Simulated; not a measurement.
WF: the effect of Hubbard term

WF:

```xyz
2
Lattice="1.3659 0.7886 5.0696 -1.3659 0.7886 5.0696 0.0000 -1.5772 5.0696" Properties=species:S:1:pos:R:3 pbc="T T T"
W     0.0000    0.0000   12.3818
F     0.0000    0.0000   14.2525
```

The cell was built by a generator and needn't be a form met in nature.

Alike in all runs:

- Program: an electronic-structure code
- Task: projected density of states
- Functional: PBE
- Potentials or basis: built-in PAW
- Cutoff: 420 eV (not typed: the program's choice for these potentials)
- k mesh: 11 × 11 × 11
- Occupations: fermi-dirac, width 0.05 eV
- Spin: no spin polarisation
- Hubbard projectors: ortho-atomic (the default)
- Double counting: fll (the default)

| Hubbard term | pressure (GPa) |
| --- | --- |
| none | 0.5 |
| W d U = 1 eV | 0.8 |
| W d U = 2 eV | 1.1 |
| W d U = 3 eV | 1.5 |
| W d U = 4 eV | 1.9 |
| W d U = 5 eV | 2.4 |
| W d U = 6 eV | 3.3 |
| W d U = 8 eV | ? |

Problem. What does the run with Hubbard term W d U = 8 eV give?

Solution. Pressure 9.4 GPa.

Worked out: A parabola through the other rows of the pressure, of slope 0.919 GPa per eV there, extrapolates to 4.9 GPa, against the run's 9.4.

Caveats: an odd number of electrons without spin polarisation forces a metal; a magnetic or distorted state may lie lower; the density of states is complete only up to the lowest level of the last band computed; U without spin polarisation on a metal has little footing (some runs).

Time and hardware: 8 timed runs behind this (inputs of 2 atoms) took 11 to 16 s of wall time each (median 15 s), on 2 threads of Intel Xeon Platinum 8259CL (Skylake/Cascade Lake). Launch command: `dft run input.yaml --threads 2 --pin off --max-ram 5632MiB --backend cpu --events-out ev --progress --plain --runs-dir out`. The hosts were shared, and the program was a development build.
